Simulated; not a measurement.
# InTeO2: the cost of one run

Program: an electronic-structure code. Level of theory: DFT PBE, scalar-relativistic, plane waves, PAW. These are calculated values, not measurements.

2 further runs of the same task are left out: 1 that didn't finish, 1 set aside as unsound or not needed.

### 1 The starting structure

Symmetry: P4/mmm, No. 123, tetragonal system. The conventional cell has a = 3.871 Å, b = 3.871 Å, c = 5.483 Å, α = 90.00°, β = 90.00°, γ = 90.00°. In (site symmetry 4/mmm) has 6 O at 2.74 Å in its first shell of neighbours. Te (site symmetry 4/mmm) is surrounded by 6 O at 2.74 Å. O (site symmetry 4/mmm) has 4 In at 2.74 Å and 2 Te at 2.74 Å in its first shell of neighbours. O (site symmetry 4/mmm) has 4 Te at 2.74 Å and 2 In at 2.74 Å in its first shell of neighbours.

Structure file:

```cif
data_structure
_symmetry_space_group_name_H-M 'P4/mmm'
_symmetry_Int_Tables_number 123
_cell_length_a 3.8714
_cell_length_b 3.8714
_cell_length_c 5.4834
_cell_angle_alpha 90.000
_cell_angle_beta 90.000
_cell_angle_gamma 90.000
_cell_volume 82.19
loop_
_atom_site_label
_atom_site_type_symbol
_atom_site_symmetry_multiplicity
_atom_site_Wyckoff_symbol
_atom_site_fract_x
_atom_site_fract_y
_atom_site_fract_z
_atom_site_occupancy
In1 In 1 d 0.50000 0.50000 0.50000 1
Te1 Te 1 a 0.00000 0.00000 0.00000 1
O1 O 1 b 0.00000 0.00000 0.50000 1
O2 O 1 c 0.50000 0.50000 0.00000 1
```

Recipe of the guess: species swapped into a database cell of SnTe2Pb (P4/mmm, No. 123), with In on the Sn sites, O on the Te sites and Te on the Pb sites. Its size is a rough estimate.

### 2 Probe: one point on a coarse mesh

The input, input.yaml:

```yaml
crystal:
  lattice:
    - [3.87144949, 0.0, 0.0]
    - [0.0, 3.87144949, 0.0]
    - [0.0, 0.0, 5.48336038]
  atoms:
    - { symbol: In, position: [0.5, 0.5, 0.5] }
    - { symbol: Te, position: [0.0, 0.0, 0.0] }
    - { symbol: O, position: [0.0, 0.0, 0.5] }
    - { symbol: O, position: [0.5, 0.5, 0.0] }
basis:
  ecutwfc: 420
kpoints:
  mp_grid: { grid: [4, 4, 4] }
hamiltonian:
  xc: pbe
scf:
  occupations: { method: gaussian, width: 0.1 }
  lower_state_search: "off"
output:
  forces: true
  stress: true
  eigenvalues: true
```

Started as:

```
$ dft run input.yaml --threads 1 --pin off --max-ram 2560MiB --backend cpu --events-out ev --progress --plain --runs-dir out
```

What time and memory should one allow on 1 thread of Intel Xeon at 2.50GHz (Skylake/Cascade Lake), shared host?

About 4.6 s, with a peak of 0.38 GiB.
